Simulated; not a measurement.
This was printed by a script on the program, Python API, for harmonic frequencies at the relaxed geometry of CH6BNS, SMILES BNCS. What did the script look like? Settings (for the species named): PBE, def2-SVP basis, multiplicity 1.

| atom | x (Å) | y (Å) | z (Å) |
| --- | --- | --- | --- |
| B | -1.2459 | 0.9113 | -0.0450 |
| N | -0.0207 | 0.5316 | 0.6714 |
| C | 0.2961 | -0.8603 | 0.3675 |
| S | 1.0712 | -1.0543 | -1.3127 |
| H | -1.3354 | 0.9537 | -1.2557 |
| H | -2.2331 | 1.3314 | 0.5619 |
| H | 0.7864 | 1.1593 | 0.3564 |
| H | -0.5130 | -1.5120 | 0.5116 |
| H | 1.1084 | -1.1774 | 1.1451 |
| H | 2.1690 | -0.3345 | -0.9976 |

```console
$ python freq_ch6bns.py
pair        before    after (A)
B0-N1        1.4692   1.4005
B0-H4        1.2147   1.2175
B0-H5        1.2326   1.2158
N1-C2        1.4595   1.4431
N1-H6        1.0699   1.0245
C2-S3        1.8605   1.8493
C2-H7        1.0489   1.1069
C2-H8        1.1684   1.1095
S3-H9        1.3500   1.3631
frequencies (1/cm): 92 211 282 369 475 671 763 793 866 949 957 1064 1153 1204 1240 1296 1395 1474 2508 2603 2605 2995 3078 3494
imaginary modes: 0  zero-point energy: 2.0172 eV
H(298 K) - E = 2.1980 eV
S(298 K, 1 bar) = 311.8 J/(mol K) with symmetry number 1
```

One script that gives this output:

`freq_ch6bns.py`
```python
"""Vibrations and zero-point energy of CH6BNS."""

import itertools

import dft as az
from ase import Atoms
from ase.data import atomic_numbers, covalent_radii
from ase.thermochemistry import IdealGasThermo
import numpy as np

GEOMETRY = """
B    -1.24590    0.91130   -0.04500
N    -0.02070    0.53160    0.67140
C     0.29610   -0.86030    0.36750
S     1.07120   -1.05430   -1.31270
H    -1.33540    0.95370   -1.25570
H    -2.23310    1.33140    0.56190
H     0.78640    1.15930    0.35640
H    -0.51300   -1.51200    0.51160
H     1.10840   -1.17740    1.14510
H     2.16900   -0.33450   -0.99760
"""


def main() -> None:
    geometry = az.Crystal.molecule()
    for line in GEOMETRY.strip().splitlines():
        symbol, *xyz = line.split()
        geometry = geometry.atom(symbol, [float(v) for v in xyz])

    job = (
        geometry.calculation()
        .basis(gaussian="def2-SVP")
        .functional("pbe")
    )
    symbols = [site.symbol for site in geometry.cartesian_sites]
    start = np.array([site.position_ang for site in geometry.cartesian_sites], dtype=float)
    summary = job.relax(force_tolerance=0.003).run(threads=1, backend="cpu").report
    end = np.array(summary["positions_ang"])

    # pairs closer than 1.2 times the sum of covalent radii, before or after
    radius = [covalent_radii[atomic_numbers[s]] for s in symbols]
    span = lambda where, i, j: np.linalg.norm(where[i] - where[j])
    bonded = [(i, j) for i, j in itertools.combinations(range(len(symbols)), 2) if min(span(start, i, j), span(end, i, j)) < 1.2 * (radius[i] + radius[j])]
    print("pair        before    after (A)")
    for i, j in bonded:
        print(f"{symbols[i]}{i}-{symbols[j]}{j}".ljust(10), f"{span(start, i, j):8.4f} {span(end, i, j):8.4f}")

    # same settings at the minimum
    minimum = az.Crystal.molecule()
    for symbol, place in zip(symbols, end):
        minimum = minimum.atom(symbol, place.tolist())
    vibrating = (
        minimum.calculation()
        .basis(gaussian="def2-SVP")
        .functional("pbe")
        .phonons(temperatures=(200, 600, 100))
    )
    vib = vibrating.run(threads=1, backend="cpu").report["vibrations"]
    sums = vib["harmonic_sums"]
    modes = [m["omega_inv_cm"] for m in sums["modes_at_gamma"] if m["rigid_motion"] == "no"]
    print("frequencies (1/cm):", " ".join(f"{w:.0f}" for w in modes))
    print("imaginary modes:", sum(w < 0 for w in modes), " zero-point energy:", round(sums["zero_point_energy_ev"], 4), "eV")
    # rigid rotor and ideal gas, symmetry number taken as one
    gas = IdealGasThermo(vib_energies=[w / 8065.544 for w in modes if w > 0], geometry="linear" if len(modes) == 3 * len(symbols) - 5 else "nonlinear",
                         atoms=Atoms(symbols, positions=end), symmetrynumber=1, spin=0.0)
    print(f"H(298 K) - E = {gas.get_enthalpy(298.15, verbose=False):.4f} eV")
    print(f"S(298 K, 1 bar) = {96485.33 * gas.get_entropy(298.15, 1e5, verbose=False):.1f} J/(mol K) with symmetry number 1")


if __name__ == "__main__":
    main()
```

Reading the output:
- The frequencies are harmonic and unscaled, in a modest basis.
- The result belongs to the one conformer reached from this start, and soft torsions count as harmonic oscillators.
- The entropy takes a symmetry number of 1; a symmetric molecule's is lower by R ln(sigma).
- Wall time of the script: 2.7 min on 1 thread of Arm Neoverse V1 (shared host), peak memory 0.26 GiB.
